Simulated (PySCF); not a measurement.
**C₈H₇O+: runs on many settings**

Which settings matter for C₈H₇O+ (`C[c+]1cc1-c1ccco1`), and how do bad ones show?

Computed with PySCF 2.14.0, with density-fitted response routines of our own, on a single molecule, in the gas phase or a continuum. Atoms are numbered from 0 throughout.

## Step 1: The molecule as given

16 atoms, charge 1, multiplicity 1; geometry from: GFN2-xTB.

Bonds of the start (Å): C0–C1 1.44, C1–C2 1.36, C2–C3 1.40, C3–C4 1.37, C4–C5 1.40, C5–C6 1.39, C6–C7 1.38, C7–O8 1.31, C3–C1 1.42, O8–C4 1.37, C0–H9 1.09, C0–H10 1.09, C0–H11 1.09, C2–H12 1.06, C5–H13 1.07, C6–H14 1.07, C7–H15 1.08.

## Step 2: Ultraviolet spectrum: PBE0/3-21G

Job settings and geometry (Å):

```
{"job": {"kind": "uv", "xc": "PBE0", "basis": "3-21G", "nstates": 6, "ntriplets": 0, "tda": false}, "charge": 1, "multiplicity": 1}
C     -2.619351     1.508707     0.369178
C     -1.755138     0.406582     0.698948
C     -1.479641    -0.728962     1.399082
C     -0.522785    -0.264756     0.490251
C      0.696956    -0.384873    -0.131953
C      1.708255    -1.347456     0.012195
C      2.722152    -0.979604    -0.864411
C      2.282396     0.173372    -1.490134
O      1.091692     0.532631    -1.065554
H     -2.192224     2.428468     0.779254
H     -2.661934     1.649056    -0.712218
H     -3.617972     1.369845     0.778645
H     -1.753084    -1.467536     2.115950
H      1.683842    -2.191198     0.672051
H      3.654209    -1.480126    -1.029359
H      2.755026     0.784793    -2.238095
```

With the program's defaults for keys left out, this is: TDDFT PBE0/3-21G, vertical, gas phase, core orbitals frozen in the response.

Command:

```
$ OMP_NUM_THREADS=1 python probes_run.py task.json out
```

One launch serves the whole session: the jobs run in the order shown.

What it wrote:

```text
coarse grid: 14120 points
cycle   1  E = -381.2902515429  dE =  2.118e+00  |g| = 4.061e-01  |ddm| = 4.683e+00
cycle   2  E = -381.2755765244  dE =  1.468e-02  |g| = 5.108e-01  |ddm| = 1.353e+00
cycle   3  E = -381.3332077175  dE = -5.763e-02  |g| = 5.502e-02  |ddm| = 6.192e-01
cycle   4  E = -381.3334008542  dE = -1.931e-04  |g| = 4.516e-02  |ddm| = 1.114e-01
cycle   5  E = -381.3338997349  dE = -4.989e-04  |g| = 7.828e-03  |ddm| = 5.911e-02
cycle   6  E = -381.3339150335  dE = -1.530e-05  |g| = 2.434e-03  |ddm| = 1.283e-02
cycle   7  E = -381.3339161971  dE = -1.164e-06  |g| = 1.118e-03  |ddm| = 3.733e-03
final grid: 138480 points
cycle   8  E = -381.3571873972  dE = -3.409e-05  |g| = 6.565e-03  |ddm| = 2.441e-02
cycle   9  E = -381.3571829679  dE =  4.429e-06  |g| = 8.440e-03  |ddm| = 1.719e-02
cycle  10  E = -381.3571973213  dE = -1.435e-05  |g| = 1.850e-03  |ddm| = 9.606e-03
cycle  11  E = -381.3571980573  dE = -7.361e-07  |g| = 2.368e-04  |ddm| = 2.190e-03
cycle  12  E = -381.3571980691  dE = -1.180e-08  |g| = 1.113e-04  |ddm| = 4.205e-04
cycle  13  E = -381.3571980721  dE = -2.995e-09  |g| = 3.577e-05  |ddm| = 1.699e-04
cycle  14  E = -381.3571980725  dE = -3.183e-10  |g| = 5.735e-06  |ddm| = 4.592e-05
converged SCF energy = -381.3571980725

Static polarisability (au): isotropic 80.292, principal 28.495 75.956 136.423

Singlet excitations
state   eV       nm        f      main configurations
  1   4.9048    252.8   0.59804   H->L 0.95
  2   5.3503    231.7   0.02644   H->L+1 0.98
  3   5.6124    220.9   0.13270   H-1->L 0.94
  4   6.4070    193.5   0.00033   H-2->L 0.95
  5   6.5169    190.3   0.00867   H-1->L+1 0.99
  6   7.1423    173.6   0.00066   H-3->L 0.74, H-2->L+1 0.20
```

Wall time 15 s (1 thread of Arm Neoverse N1, shared host); peak memory 0.55 GiB.

Frontier orbitals and where they lie:

```csv
orbital,eV,atoms
HOMO−3,-15.41,"O8 43 %, C6 12 %, C7 10 %"
HOMO−2,-14.70,"C3 19 %, C1 16 %, C0 16 %"
HOMO−1,-13.03,"C5 39 %, C6 29 %, O8 25 %"
HOMO,-11.84,"C4 32 %, C7 27 %, C6 18 %"
LUMO,-6.72,"C3 31 %, C5 23 %, C7 19 %"
LUMO+1,-5.65,"C1 49 %, C2 43 %, H9 5 %"
LUMO+2,-3.14,"C6 32 %, C7 31 %, O8 11 %"
```

With each of the 6 states as a Gaussian band of 0.4 eV half-width at 1/e, the curve within the window shown has maxima at 252 nm (ε 25,000) L/(mol cm). Beyond the last state computed it falls off for lack of states. The curve at chosen wavelengths:

```json
{"nm": "167", "ε (L/mol/cm)": "17"}
{"nm": "172", "ε (L/mol/cm)": "41"}
{"nm": "177", "ε (L/mol/cm)": "97"}
{"nm": "182", "ε (L/mol/cm)": "211"}
{"nm": "186", "ε (L/mol/cm)": "317"}
{"nm": "191", "ε (L/mol/cm)": "403"}
{"nm": "196", "ε (L/mol/cm)": "502"}
{"nm": "201", "ε (L/mol/cm)": "911"}
{"nm": "206", "ε (L/mol/cm)": "1955"}
{"nm": "211", "ε (L/mol/cm)": "3616"}
{"nm": "215", "ε (L/mol/cm)": "5092"}
{"nm": "220", "ε (L/mol/cm)": "6739"}
{"nm": "225", "ε (L/mol/cm)": "8258"}
{"nm": "230", "ε (L/mol/cm)": "10333"}
{"nm": "235", "ε (L/mol/cm)": "13601"}
{"nm": "240", "ε (L/mol/cm)": "17861"}
{"nm": "244", "ε (L/mol/cm)": "21227"}
{"nm": "249", "ε (L/mol/cm)": "24141"}
{"nm": "254", "ε (L/mol/cm)": "24665"}
{"nm": "259", "ε (L/mol/cm)": "22681"}
{"nm": "264", "ε (L/mol/cm)": "18911"}
{"nm": "269", "ε (L/mol/cm)": "14428"}
{"nm": "273", "ε (L/mol/cm)": "10967"}
{"nm": "278", "ε (L/mol/cm)": "7294"}
{"nm": "283", "ε (L/mol/cm)": "4547"}
{"nm": "288", "ε (L/mol/cm)": "2676"}
```

Ground-state properties from the same run:

```csv
property,computed
polarisability (Å³),11.90
HOMO–LUMO gap (eV),5.12
−ε(HOMO) (eV),11.84
```

## Step 3: Nuclear shieldings: LDA/ANO-RCC-VDZP

Same as in step 2 but for these lines:

```diff
@@ -1,2 +1,2 @@
-{"job": {"kind": "uv", "xc": "PBE0", "basis": "3-21G", "nstates": 6, "ntriplets": 0, "tda": false}, "charge": 1, "multiplicity": 1}
+{"job": {"kind": "nmr", "xc": "LDA", "basis": "ANO-RCC-VDZP", "pop": true, "scf": {"aux": "def2-qzvpp-jkfit"}}, "charge": 1, "multiplicity": 1}
 C     -2.619351     1.508707     0.369178
```

Level: GIAO LDA/ANO-RCC-VDZP NMR shielding, non-relativistic, gas phase.

What it wrote:

```text
final grid: 138480 points
cycle   1  E = -380.6006503767  dE =  1.775e+00  |g| = 5.554e-01  |ddm| = 5.990e+00
cycle   2  E = -380.4585289300  dE =  1.421e-01  |g| = 9.418e-01  |ddm| = 1.384e+00
cycle   3  E = -380.6617727383  dE = -2.032e-01  |g| = 2.274e-01  |ddm| = 1.068e+00
cycle   4  E = -380.6737579955  dE = -1.199e-02  |g| = 9.730e-02  |ddm| = 3.894e-01
cycle   5  E = -380.6764461817  dE = -2.688e-03  |g| = 2.926e-02  |ddm| = 1.493e-01
cycle   6  E = -380.6766429984  dE = -1.968e-04  |g| = 9.154e-03  |ddm| = 3.352e-02
cycle   7  E = -380.6766540646  dE = -1.107e-05  |g| = 5.612e-03  |ddm| = 1.353e-02
cycle   8  E = -380.6766621743  dE = -8.110e-06  |g| = 1.175e-03  |ddm| = 6.985e-03
cycle   9  E = -380.6766625075  dE = -3.332e-07  |g| = 3.597e-04  |ddm| = 1.578e-03
cycle  10  E = -380.6766625347  dE = -2.725e-08  |g| = 1.411e-04  |ddm| = 4.815e-04
cycle  11  E = -380.6766625393  dE = -4.582e-09  |g| = 5.448e-05  |ddm| = 2.027e-04
cycle  12  E = -380.6766625401  dE = -8.406e-10  |g| = 1.530e-05  |ddm| = 8.270e-05
converged SCF energy = -380.6766625401

GIAO shielding tensors (ppm)
atom      isotropic    diamagn.    paramagn.     s11        s22        s33       span
  0 C      178.149     249.688     -71.538    156.800    185.375    192.273     35.473
  1 C       17.822     252.095    -234.273   -119.800    -14.903    188.169    307.969
  2 C       42.152     260.619    -218.467    -69.890      2.230    194.117    264.006
  3 C       38.634     253.328    -214.694    -55.492    -28.363    199.757    255.249
  4 C       46.595     259.619    -213.024      2.855     42.541     94.387     91.532
  5 C       40.596     257.883    -217.287    -48.202      8.145    161.846    210.048
  6 C       60.490     253.613    -193.123    -16.307     35.872    161.906    178.213
  7 C       20.897     251.749    -230.852    -64.050     19.521    107.220    171.270
  8 O       26.066     394.219    -368.153   -139.340    -41.026    258.564    397.904
  9 H       28.142      28.957      -0.815     24.229     25.642     34.554     10.325
 10 H       27.873      30.539      -2.665     23.254     26.561     33.805     10.551
 11 H       27.737      24.992       2.745     22.796     26.449     33.967     11.171
 12 H       21.422      31.621     -10.199     19.966     21.318     22.982      3.016
 13 H       22.275      32.340     -10.065     20.836     20.899     25.092      4.256
 14 H       23.152      27.140      -3.988     21.413     23.195     24.847      3.434
 15 H       22.160      28.997      -6.837     19.529     22.683     24.269      4.740
```

Run time: 2 min. Hardware: 1 thread of Arm Neoverse N1, shared host; peak memory 0.71 GiB.

Shifts follow as δ = σ(reference) − σ, with reference shieldings (ppm) from runs at the same level and on the same kind of geometry: ¹H TMS 31.32, ¹³C TMS 187.0, ¹⁷O H2O 338.0. The references are single molecules in the gas phase, so shifts against H2O, NH3, PH3, H3PO4 or CFCl3 are not on the usual liquid scales and can be off by tens of ppm. Atoms listed in one row are averaged.

```csv
atoms,σ (ppm),δ (ppm)
C1,17.8,169.2
C7,20.9,166.1
C3,38.6,148.3
C5,40.6,146.4
C2,42.2,144.8
C4,46.6,140.4
C6,60.5,126.5
C0,178.1,8.8
H12,21.42,9.90
H15,22.16,9.16
H13,22.28,9.05
H14,23.15,8.17
"H9, H10, H11",27.92,3.40
O8,26.1,312.0
```

The run also stored atomic charges by several schemes (e):

```csv
atoms,Mulliken,IAO,Hirshfeld,ESP fit
C0,0.14,-0.49,-0.11,-0.62
C1,0.24,0.17,0.12,0.38
C2,0.06,-0.04,0.06,-0.16
C3,0.23,0.10,0.07,-0.02
C4,0.14,0.11,0.06,0.23
C5,0.07,-0.12,-0.01,-0.10
C6,0.12,-0.19,-0.04,-0.25
C7,0.29,0.09,0.08,0.15
O8,-0.14,-0.16,-0.01,-0.19
```

Mayer bond orders: C0–C1 1.12, C1–C2 1.45, C2–C3 1.22, C3–C4 1.32, C4–C5 1.38, C5–C6 1.42, C6–C7 1.47, C7–O8 1.26, C3–C1 1.10, O8–C4 1.08.

Ring of atoms C1, C2, C3: NICS(0) -25.6, NICS(1) -11.8, NICS(1)zz -19.2 ppm (means of both faces).

In rings of three or four atoms NICS is ruled by the nearby σ bonds, so it says little on aromaticity.

Ring of atoms C4, C5, C6, C7, O8: NICS(0) -8.6, NICS(1) -9.1, NICS(1)zz -23.1 ppm (means of both faces).

(Part 1 of 2 ends here.)
